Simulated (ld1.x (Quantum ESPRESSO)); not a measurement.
**How the radius of the model core shapes a TM potential for La**

One potential is built and tested. Then the radius of the model core is changed, to learn what it costs or gains.

Program: ld1.x (Quantum ESPRESSO) 7.5. Reference atom: PBEsol, scalar-relativistic, spherical and spin-unpolarised. All values are calculated.

1 further run of the same task is left out (it didn't finish).

## (1) The atom and the settings

The settings as typed:

* element: lanthanum (La, Z = 57)
* type: norm-conserving Troullier–Martins (Kleinman–Bylander form)
* frozen core: [Kr] 4d10
* valence charge: 11
* reference configuration: 4f0 5s2 5p6 5d1 6s2 6p0
* partial waves: 5s (bound): rc 2.05 bohr; 5d (bound): rc 2.95 bohr; 4f (bound, empty): rc 0.85 bohr; 5p (bound): rc 2.10 bohr
* occupied shells without a wave: 6s
* local potential: the p channel
* core correction: Bessel-smoothed model core inside 0.62 bohr

## (2) The first potential

La.in reads:

```
 &input
   title='La', zed=57., rel=1, dft='PBESOL', iswitch=3,
   config='[Xe] 4f0 5d1 6s2 6p0',
   nld=4, rlderiv=3.20, eminld=-5.0, emaxld=5.0, deld=0.02
 /
 &inputp
   pseudotype=2, tm=.true., lloc=1,
   nlcc=.true., new_core_ps=.true., rcore=0.62,
   file_pseudopw='La.UPF', file_wfcaegen='ae.wfc', file_wfcncgen='nc.wfc', file_beta='beta', file_chi='chi'
 /
4
5S  1  0   2.00   0.00  2.05  2.05  0.0
5D  3  2   1.00   0.00  2.95  2.95  0.0
4F  4  3   0.00   0.00  0.85  0.85  0.0
5P  2  1   6.00   0.00  2.10  2.10  0.0
 &test
   configts(1)='4f0 5s2 5p6 5d1 6s2 6p0'
 /
```

The run is started by

```
$ ld1.x < La.in > La.out
```

The output, La.out (without the banner and most projector matrices):

```text
     Program LD1 v.7.5
     --------------------------- All-electron run ----------------------------

     La
     scalar relativistic calculation

     atomic number is 57.00
     dft =PBESOL   lsd =0 sic =0 latt =0  beta=0.20 tr2=1.0E-14
     Exchange-correlation= PBESOL
                           (   1   4  10   8   0   0   0)
     mesh =1253 r(mesh) = 100.17801 a.u. xmin = -7.00 dx = 0.01250
     1 Ry =  13.60569312 eV, c = 137.03599908

     n l     nl                  e(Ry)          e(Ha)          e(eV)
     1 0     1S 1( 2.00)     -2846.9423     -1423.4712    -38734.6234
     2 0     2S 1( 2.00)      -453.2279      -226.6139     -6166.4793
     2 1     2P 1( 6.00)      -406.2622      -203.1311     -5527.4788
     3 0     3S 1( 2.00)       -96.9247       -48.4623     -1318.7272
     3 1     3P 1( 6.00)       -81.9297       -40.9648     -1114.7100
     4 0     4S 1( 2.00)       -19.5594        -9.7797      -266.1198
     4 1     4P 1( 6.00)       -14.6824        -7.3412      -199.7636
     3 2     3D 1(10.00)       -60.3741       -30.1871      -821.4321
     5 0     5S 1( 2.00)        -2.8626        -1.4313       -38.9478
     5 1     5P 1( 6.00)        -1.6463        -0.8232       -22.3991
     4 2     4D 1(10.00)        -7.6270        -3.8135      -103.7703
     4 3     4F 1( 0.00)        -0.3226        -0.1613        -4.3886
     5 2     5D 1( 1.00)        -0.2280        -0.1140        -3.1025
     6 0     6S 1( 2.00)        -0.2723        -0.1362        -3.7049
     6 1     6P 1( 0.00)        -0.0984        -0.0492        -1.3385

     final scf error:  5.7E-15 reached in  24 iterations

     Etot =  -16980.012292 Ry,   -8490.006146 Ha, -231024.836475 eV

     Ekin =   17960.356227 Ry,    8980.178114 Ha,  244363.095209 eV
     Encl =  -41099.905575 Ry,  -20549.952787 Ha, -559192.702637 eV
     Eh   =    6559.110629 Ry,    3279.555315 Ha,   89241.246379 eV
     Exc  =    -399.573574 Ry,    -199.786787 Ha,   -5436.475427 eV

     normalization and overlap integrals

     s(1S/1S) =  1.000000  <r> =   0.0251  <r2> =    0.0009  r(max) =   0.0161
     s(2S/2S) =  1.000000  <r> =   0.1075  <r2> =    0.0136  r(max) =   0.0914
     s(2P/2P) =  1.000000  <r> =   0.0943  <r2> =    0.0108  r(max) =   0.0729
     s(3S/3S) =  1.000000  <r> =   0.2853  <r2> =    0.0930  r(max) =   0.2610
     s(3P/3P) =  1.000000  <r> =   0.2833  <r2> =    0.0930  r(max) =   0.2546
     s(4S/4S) =  1.000000  <r> =   0.6544  <r2> =    0.4830  r(max) =   0.6108
     s(4P/4P) =  1.000000  <r> =   0.6933  <r2> =    0.5464  r(max) =   0.6341
     s(3D/3D) =  1.000000  <r> =   0.2600  <r2> =    0.0798  r(max) =   0.2111
     s(5S/5S) =  1.000000  <r> =   1.5559  <r2> =    2.7192  r(max) =   1.4112
     s(5P/5P) =  1.000000  <r> =   1.8038  <r2> =    3.6879  r(max) =   1.5792
     s(4D/4D) =  1.000000  <r> =   0.7679  <r2> =    0.6838  r(max) =   0.6750
     s(4F/4F) =  1.000000  <r> =   1.1800  <r2> =    1.8728  r(max) =   0.7460
     s(5D/5D) =  1.000000  <r> =   2.9998  <r2> =   10.8431  r(max) =   2.2132
     s(6S/6S) =  1.000000  <r> =   4.3979  <r2> =   21.8586  r(max) =   3.7884
     s(6P/6P) =  1.000000  <r> =   5.9146  <r2> =   40.0652  r(max) =   4.9256

     ------------------------ End of All-electron run ------------------------

     --------------------- Generating NC pseudopotential ---------------------

      Generating local pot.: lloc=1, matching radius rcloc =   2.1000

      Computing core charge for nlcc:

       r > 0.63 : true rho core
      Core charge pseudized with two Bessel functions
      Integrated core pseudo-charge :  23.05

      Wfc   5S  rcut= 2.028  Using Troullier-Martins method

      Wfc   5D  rcut= 2.950  Using Troullier-Martins method

      Wfc   4F  rcut= 0.845  Using Troullier-Martins method

     ------------------- End of pseudopotential generation -------------------

     [... the all-electron block is printed once more ...]


     Computing logarithmic derivative in   3.20022

       Warning: n=3, l=1 expected 1 nodes, found 0
       Setting wfc to zero for this iteration
       (This warning will only be printed once per wavefunction)

     Computing logarithmic derivative in   3.20022
     Computing the partial wave expansion
     R is outside the sphere for l=    0 j= 0.00
       no projector for channel:   1
     R is outside the sphere for l=    2 j= 0.00
     R is outside the sphere for l=    3 j= 0.00

     ---------------------- Testing the pseudopotential ----------------------

     La
     scalar relativistic calculation

     atomic number is 57.00   valence charge is 11.00
     dft =PBESOL   lsd =0 sic =0 latt =0  beta=0.20 tr2=1.0E-14
     mesh =1253 r(mesh) = 100.17801 xmin = -7.00 dx = 0.01250

     n l     nl             e AE (Ry)        e PS (Ry)    De AE-PS (Ry)
     4 3     4F   1( 0.00)       -0.32255       -0.32205       -0.00050
     1 0     5S   1( 2.00)       -2.86261       -2.86261        0.00000
     2 1     5P   1( 6.00)       -1.64630       -1.64631        0.00001
     3 2     5D   1( 1.00)       -0.22803       -0.22803        0.00000
     2 0     6S   1( 2.00)       -0.27231       -0.32000        0.04770  !
     3 1     6P   1( 0.00)       -0.09838       -0.09838        0.00000

     eps = 3.0E-16  iter = 17

     Etot =  -16980.012292 Ry,   -8490.006146 Ha, -231024.836475 eV
     Etotps =  -121.407804 Ry,     -60.703902 Ha,   -1651.837327 eV

     Ekin =      15.303432 Ry,       7.651716 Ha,     208.213799 eV
     Encl =    -119.548114 Ry,     -59.774057 Ha,   -1626.534949 eV
     Ehrt =      50.436329 Ry,      25.218165 Ha,     686.221220 eV
     Ecxc =     -67.405303 Ry,     -33.702652 Ha,    -917.095870 eV
     (Ecc =     -56.368805 Ry,     -28.184402 Ha,    -766.936660 eV)
     Epseu=      -0.194149 Ry,      -0.097074 Ha,      -2.641526 eV

     ---------------------- End of pseudopotential test ----------------------
```

Wall time 2.1 s (1 thread, shared host). (Generation and the later configuration tests together.)

All-electron and pseudo partial waves u(r) = r·R(r), from the program's wave files:

```
r (bohr)    5p AE   5p PS    5d AE   5d PS
   0.148   0.1889  0.0123   0.1745  0.0011
   0.295   0.1077  0.0488   0.0189  0.0082
   0.443  -0.3557  0.1098  -0.2092  0.0266
   0.590  -0.4333  0.1940  -0.2755  0.0593
   0.738  -0.2008  0.3007  -0.2045  0.1077
   0.885   0.1280  0.4238  -0.0677  0.1696
   1.033   0.4290  0.5558   0.0860  0.2419
   1.180   0.6502  0.6805   0.2280  0.3183
   1.328   0.7891  0.7820   0.3490  0.3939
   1.475   0.8555  0.8442   0.4440  0.4622
   1.623   0.8672  0.8617   0.5154  0.5200
   1.770   0.8405  0.8392   0.5648  0.5641
   1.918   0.7887  0.7887   0.5963  0.5944
   2.065   0.7235  0.7235   0.6129  0.6115
   2.213   0.6516  0.6516   0.6182  0.6175
   2.360   0.5794  0.5794   0.6147  0.6144
   2.508   0.5093  0.5093   0.6046  0.6045
   2.655   0.4444  0.4444   0.5899  0.5899
   2.802   0.3852  0.3852   0.5722  0.5722
   2.950   0.3318  0.3318   0.5521  0.5521
   3.098   0.2846  0.2846   0.5308  0.5308
   3.245   0.2436  0.2436   0.5090  0.5090
   3.393   0.2076  0.2076   0.4868  0.4868
   3.540   0.1768  0.1768   0.4647  0.4647
   3.688   0.1500  0.1500   0.4427  0.4427
   3.835   0.1272  0.1272   0.4211  0.4211
```

## (3) Transferability test

La.test.in reads:

```
 &input
   title='La', zed=57., rel=1, dft='PBESOL', iswitch=2,
   config='[Xe] 4f0 5d1 6s2 6p0'
 /
 &test
   file_pseudo='La.UPF', nconf=8,
   configts(1)='4f0 5s2 5p6 5d1 6s2 6p0',
   configts(2)='4f0 5s2 5p6 5d1 6s1 6p0',
   configts(3)='4f0 5s2 5p6 5d1 6s0 6p0',
   configts(4)='4f0 5s2 5p6 5d0 6s0 6p0',
   configts(5)='4f1 5s2 5p6 5d1 6s0 6p0',
   configts(6)='4f0 5s2 5p6 5d1 6s0 6p2',
   configts(7)='4f0 5s2 5p5 5d1 6s2 6p0',
   configts(8)='4f1 5s2 5p6 5d0 6s1 6p0'
 /
```

The run is started by

```
$ ld1.x < La.test.in > La.test.out
```

La.test.out, the pseudopotential blocks, each with the warnings that came before it:

```text
     Warning: n=3, l=1 expected 1 nodes, found 0
     ---------------------- Testing the pseudopotential ----------------------

     La
     scalar relativistic calculation

     atomic number is 57.00   valence charge is 11.00
     dft =PBESOL   lsd =0 sic =0 latt =0  beta=0.20 tr2=1.0E-14
     mesh =1253 r(mesh) = 100.17801 xmin = -7.00 dx = 0.01250

     n l     nl             e AE (Ry)        e PS (Ry)    De AE-PS (Ry)
     4 3     4F   1( 0.00)       -0.32255       -0.32205       -0.00050
     1 0     5S   1( 2.00)       -2.86261       -2.86261        0.00000
     2 1     5P   1( 6.00)       -1.64630       -1.64631        0.00001
     3 2     5D   1( 1.00)       -0.22803       -0.22803        0.00000
     2 0     6S   1( 2.00)       -0.27231       -0.32000        0.04770  !
     3 1     6P   1( 0.00)       -0.09838       -0.09838        0.00000

     eps = 4.3E-16  iter = 17

     Etot =  -16980.012292 Ry,   -8490.006146 Ha, -231024.836475 eV
     Etotps =  -121.407804 Ry,     -60.703902 Ha,   -1651.837328 eV

     Ekin =      15.303432 Ry,       7.651716 Ha,     208.213798 eV
     Encl =    -119.548114 Ry,     -59.774057 Ha,   -1626.534949 eV
     Ehrt =      50.436329 Ry,      25.218165 Ha,     686.221220 eV
     Ecxc =     -67.405303 Ry,     -33.702652 Ha,    -917.095870 eV
     (Ecc =     -56.368805 Ry,     -28.184402 Ha,    -766.936660 eV)
     Epseu=      -0.194149 Ry,      -0.097074 Ha,      -2.641526 eV

     ---------------------- End of pseudopotential test ----------------------

     ---------------------- Testing the pseudopotential ----------------------

     La
     scalar relativistic calculation

     atomic number is 57.00   valence charge is 11.00
     dft =PBESOL   lsd =0 sic =0 latt =0  beta=0.20 tr2=1.0E-14
     mesh =1253 r(mesh) = 100.17801 xmin = -7.00 dx = 0.01250

     n l     nl             e AE (Ry)        e PS (Ry)    De AE-PS (Ry)
     4 3     4F   1( 0.00)       -0.75174       -0.81795        0.06621  !
     1 0     5S   1( 2.00)       -3.29167       -3.34535        0.05368  !
     2 1     5P   1( 6.00)       -2.07391       -2.12237        0.04846  !
     3 2     5D   1( 1.00)       -0.62685       -0.66695        0.04010  !
     2 0     6S   1( 1.00)       -0.61532       -0.72205        0.10673  !
     3 1     6P   1( 0.00)       -0.39569       -0.39569        0.00000

     eps = 5.2E-15  iter = 15

     Etot =  -16979.571367 Ry,   -8489.785684 Ha, -231018.837384 eV
     Etotps =  -120.891751 Ry,     -60.445876 Ha,   -1644.816071 eV
     dEtot_ae =       0.440925 Ry
     dEtot_ps =       0.516053 Ry,   Delta E=      -0.075128 Ry

     Ekin =      15.130971 Ry,       7.565485 Ha,     205.867342 eV
     Encl =    -114.425794 Ry,     -57.212897 Ha,   -1556.842237 eV
     Ehrt =      45.520783 Ry,      22.760391 Ha,     619.341801 eV
     Ecxc =     -66.944204 Ry,     -33.472102 Ha,    -910.822300 eV
     (Ecc =     -56.368805 Ry,     -28.184402 Ha,    -766.936660 eV)
     Epseu=      -0.173507 Ry,      -0.086753 Ha,      -2.360676 eV

     ---------------------- End of pseudopotential test ----------------------

     ---------------------- Testing the pseudopotential ----------------------

     La
     scalar relativistic calculation

     atomic number is 57.00   valence charge is 11.00
     dft =PBESOL   lsd =0 sic =0 latt =0  beta=0.20 tr2=1.0E-14
     mesh =1253 r(mesh) = 100.17801 xmin = -7.00 dx = 0.01250

     n l     nl             e AE (Ry)        e PS (Ry)    De AE-PS (Ry)
     4 3     4F   1( 0.00)       -1.25042       -1.41619        0.16577  !
     1 0     5S   1( 2.00)       -3.78919       -3.91612        0.12693  !
     2 1     5P   1( 6.00)       -2.56689       -2.67959        0.11270  !
     3 2     5D   1( 1.00)       -1.07754       -1.17181        0.09428  !
     2 0     6S   1( 0.00)       -0.98395       -1.18044        0.19649  !
     3 1     6P   1( 0.00)       -0.71909       -0.71909        0.00000

     eps = 4.4E-15  iter = 12

     Etot =  -16978.774095 Ry,   -8489.387047 Ha, -231007.989938 eV
     Etotps =  -119.945088 Ry,     -59.972544 Ha,   -1631.936057 eV
     dEtot_ae =       1.238198 Ry
     dEtot_ps =       1.462716 Ry,   Delta E=      -0.224519 Ry

     Ekin =      14.756296 Ry,       7.378148 Ha,     200.769640 eV
     Encl =    -108.451468 Ry,     -54.225734 Ha,   -1475.557395 eV
     Ehrt =      40.249791 Ry,      20.124896 Ha,     547.626311 eV
     Ecxc =     -66.365661 Ry,     -33.182830 Ha,    -902.950815 eV
     (Ecc =     -56.368805 Ry,     -28.184402 Ha,    -766.936660 eV)
     Epseu=      -0.134047 Ry,      -0.067023 Ha,      -1.823798 eV

     ---------------------- End of pseudopotential test ----------------------

     ---------------------- Testing the pseudopotential ----------------------

     La
     scalar relativistic calculation

     atomic number is 57.00   valence charge is 11.00
     dft =PBESOL   lsd =0 sic =0 latt =0  beta=0.20 tr2=1.0E-14
     mesh =1253 r(mesh) = 100.17801 xmin = -7.00 dx = 0.01250

     n l     nl             e AE (Ry)        e PS (Ry)    De AE-PS (Ry)
     4 3     4F   1( 0.00)       -2.01115       -2.17480        0.16364  !
     1 0     5S   1( 2.00)       -4.53587       -4.66671        0.13084  !
     2 1     5P   1( 6.00)       -3.29014       -3.40901        0.11888  !
     3 2     5D   1( 0.00)       -1.71322       -1.81868        0.10546  !
     2 0     6S   1( 0.00)       -1.48184       -1.74916        0.26732  !
     3 1     6P   1( 0.00)       -1.15491       -0.41793       -0.73697  !

     eps = 8.8E-15  iter =  9

     Etot =  -16977.384399 Ry,   -8488.692199 Ha, -230989.082163 eV
     Etotps =  -118.455295 Ry,     -59.227647 Ha,   -1611.666388 eV
     dEtot_ae =       2.627893 Ry
     dEtot_ps =       2.952510 Ry,   Delta E=      -0.324616 Ry

     Ekin =      13.396855 Ry,       6.698428 Ha,     182.273500 eV
     Encl =     -99.770957 Ry,     -49.885478 Ha,   -1357.453017 eV
     Ehrt =      33.874129 Ry,      16.937065 Ha,     460.881006 eV
     Ecxc =     -65.706152 Ry,     -32.853076 Ha,    -893.977739 eV
     (Ecc =     -56.368805 Ry,     -28.184402 Ha,    -766.936660 eV)
     Epseu=      -0.249171 Ry,      -0.124585 Ha,      -3.390139 eV

     ---------------------- End of pseudopotential test ----------------------

     ---------------------- Testing the pseudopotential ----------------------

     La
     scalar relativistic calculation

     atomic number is 57.00   valence charge is 11.00
     dft =PBESOL   lsd =0 sic =0 latt =0  beta=0.20 tr2=1.0E-14
     mesh =1253 r(mesh) = 100.17801 xmin = -7.00 dx = 0.01250

     n l     nl             e AE (Ry)        e PS (Ry)    De AE-PS (Ry)
     4 3     4F   1( 1.00)       -0.26724       -0.35860        0.09136  !
     1 0     5S   1( 2.00)       -2.92137       -3.02274        0.10137  !
     2 1     5P   1( 6.00)       -1.76039       -1.85897        0.09858  !
     3 2     5D   1( 1.00)       -0.44740       -0.52848        0.08109  !
     2 0     6S   1( 0.00)       -0.50722       -0.61570        0.10847  !
     3 1     6P   1( 0.00)       -0.31979       -0.31979        0.00000

     eps = 2.3E-15  iter = 10

     Etot =  -16979.505553 Ry,   -8489.752776 Ha, -231017.941928 eV
     Etotps =  -120.802162 Ry,     -60.401081 Ha,   -1643.597143 eV
     dEtot_ae =       0.506740 Ry
     dEtot_ps =       0.605642 Ry,   Delta E=      -0.098902 Ry

     Ekin =      32.051752 Ry,      16.025876 Ha,     436.086305 eV
     Encl =    -117.026745 Ry,     -58.513372 Ha,   -1592.229975 eV
     Ehrt =      48.202243 Ry,      24.101122 Ha,     655.824931 eV
     Ecxc =     -67.926837 Ry,     -33.963418 Ha,    -924.191694 eV
     (Ecc =     -56.368805 Ry,     -28.184402 Ha,    -766.936660 eV)
     Epseu=     -16.102576 Ry,      -8.051288 Ha,    -219.086710 eV

     ---------------------- End of pseudopotential test ----------------------

     BEWARE! Errors in PS-KS equations
     Warning: n=1, l=0 expected 0 nodes, found 1
     Warning: n=2, l=1 expected 0 nodes, found 1
     Warning: n=3, l=2 expected 0 nodes, found 1
     ---------------------- Testing the pseudopotential ----------------------

     La
     scalar relativistic calculation

     atomic number is 57.00   valence charge is 11.00
     dft =PBESOL   lsd =0 sic =0 latt =0  beta=0.20 tr2=1.0E-14
     mesh =1253 r(mesh) = 100.17801 xmin = -7.00 dx = 0.01250

     n l     nl             e AE (Ry)        e PS (Ry)    De AE-PS (Ry)
     4 3     4F   1( 0.00)       -0.48022       -0.48022        0.00000
     1 0     5S   1( 2.00)       -3.02123       -3.91612        0.89489  !
     2 1     5P   1( 6.00)       -1.80170       -2.67959        0.87789  !
     3 2     5D   1( 1.00)       -0.34984       -1.17181        0.82198  !
     2 0     6S   1( 0.00)       -0.35383       -0.29525       -0.05858  !
     3 1     6P   1( 2.00)       -0.16781       -0.05034       -0.11747  !

     eps = 7.3E-15  iter = 35

     Etot =  -16979.652357 Ry,   -8489.826178 Ha, -231019.939303 eV
     Etotps =  -120.045776 Ry,     -60.022888 Ha,   -1633.305993 eV
     dEtot_ae =       0.359936 Ry
     dEtot_ps =       1.362028 Ry,   Delta E=      -1.002092 Ry

     Ekin =      14.655607 Ry,       7.327804 Ha,     199.399696 eV
     Encl =    -108.451467 Ry,     -54.225734 Ha,   -1475.557379 eV
     Ehrt =      40.249791 Ry,      20.124895 Ha,     547.626301 eV
     Ecxc =     -66.365661 Ry,     -33.182830 Ha,    -902.950812 eV
     (Ecc =     -56.368805 Ry,     -28.184402 Ha,    -766.936660 eV)
     Epseu=      -0.134047 Ry,      -0.067023 Ha,      -1.823799 eV

     ---------------------- End of pseudopotential test ----------------------

     ---------------------- Testing the pseudopotential ----------------------

     La
     scalar relativistic calculation

     atomic number is 57.00   valence charge is 11.00
     dft =PBESOL   lsd =0 sic =0 latt =0  beta=0.20 tr2=1.0E-14
     mesh =1253 r(mesh) = 100.17801 xmin = -7.00 dx = 0.01250

     n l     nl             e AE (Ry)        e PS (Ry)    De AE-PS (Ry)
     4 3     4F   1( 0.00)       -1.09218       -1.03436       -0.05782  !
     1 0     5S   1( 2.00)       -3.59098       -3.56378       -0.02720  !
     2 1     5P   1( 5.00)       -2.34060       -2.32134       -0.01927  !
     3 2     5D   1( 1.00)       -0.80371       -0.79766       -0.00605  !
     2 0     6S   1( 2.00)       -0.71276       -0.80442        0.09166  !
     3 1     6P   1( 0.00)       -0.46148       -0.46148        0.00000

     eps = 6.2E-15  iter = 17

     Etot =  -16978.029163 Ry,   -8489.014582 Ha, -230997.854626 eV
     Etotps =  -119.431735 Ry,     -59.715868 Ha,   -1624.951539 eV
     dEtot_ae =       1.983129 Ry
     dEtot_ps =       1.976069 Ry,   Delta E=       0.007060 Ry

     Ekin =      14.924326 Ry,       7.462163 Ha,     203.055793 eV
     Encl =    -110.982063 Ry,     -55.491032 Ha,   -1509.987896 eV
     Ehrt =      43.587128 Ry,      21.793564 Ha,     593.033085 eV
     Ecxc =     -66.764242 Ry,     -33.382121 Ha,    -908.373786 eV
     (Ecc =     -56.368805 Ry,     -28.184402 Ha,    -766.936660 eV)
     Epseu=      -0.196883 Ry,      -0.098442 Ha,      -2.678734 eV

     ---------------------- End of pseudopotential test ----------------------

     ---------------------- Testing the pseudopotential ----------------------

     La
     scalar relativistic calculation

     atomic number is 57.00   valence charge is 11.00
     dft =PBESOL   lsd =0 sic =0 latt =0  beta=0.20 tr2=1.0E-14
     mesh =1253 r(mesh) = 100.17801 xmin = -7.00 dx = 0.01250

     n l     nl             e AE (Ry)        e PS (Ry)    De AE-PS (Ry)
     4 3     4F   1( 1.00)       -0.39090       -0.43991        0.04901  !
     1 0     5S   1( 2.00)       -3.05317       -3.12420        0.07103  !
     2 1     5P   1( 6.00)       -1.88332       -1.95677        0.07345  !
     3 2     5D   1( 0.00)       -0.53605       -0.59703        0.06098  !
     2 0     6S   1( 1.00)       -0.57405       -0.66044        0.08640  !
     3 1     6P   1( 0.00)       -0.37265       -0.37265        0.00000

     eps = 3.1E-15  iter = 10

     Etot =  -16979.554666 Ry,   -8489.777333 Ha, -231018.610157 eV
     Etotps =  -120.877850 Ry,     -60.438925 Ha,   -1644.626936 eV
     dEtot_ae =       0.457626 Ry
     dEtot_ps =       0.529954 Ry,   Delta E=      -0.072328 Ry

     Ekin =      31.634997 Ry,      15.817498 Ha,     430.416055 eV
     Encl =    -115.486096 Ry,     -57.743048 Ha,   -1571.268377 eV
     Ehrt =      47.192023 Ry,      23.596011 Ha,     642.080178 eV
     Ecxc =     -67.887594 Ry,     -33.943797 Ha,    -923.657764 eV
     (Ecc =     -56.368805 Ry,     -28.184402 Ha,    -766.936660 eV)
     Epseu=     -16.331180 Ry,      -8.165590 Ha,    -222.197027 eV

     ---------------------- End of pseudopotential test ----------------------
```

1 test gave no usable energy difference (4f0 5s2 5p6 5d1 6s0 6p2).

Energies count from the reference configuration 4f0 5s2 5p6 5d1 6s2 6p0; the error is all-electron less pseudo.

```tsv
valence configuration	charge	ΔE all-electron (eV)	error AE − PS (meV)
4f0 5s2 5p6 5d1 6s1 6p0	+1	5.999	-1022
4f0 5s2 5p6 5d1 6s0 6p0	+2	16.847	-3055
4f0 5s2 5p6 5d0 6s0 6p0	+3	35.754	-4417
4f1 5s2 5p6 5d1 6s0 6p0	+1	6.895	-1346
4f0 5s2 5p5 5d1 6s2 6p0	+1	26.982	+96
4f1 5s2 5p6 5d0 6s1 6p0	+1	6.226	-984
```

(Part 1 of 2 ends here.)
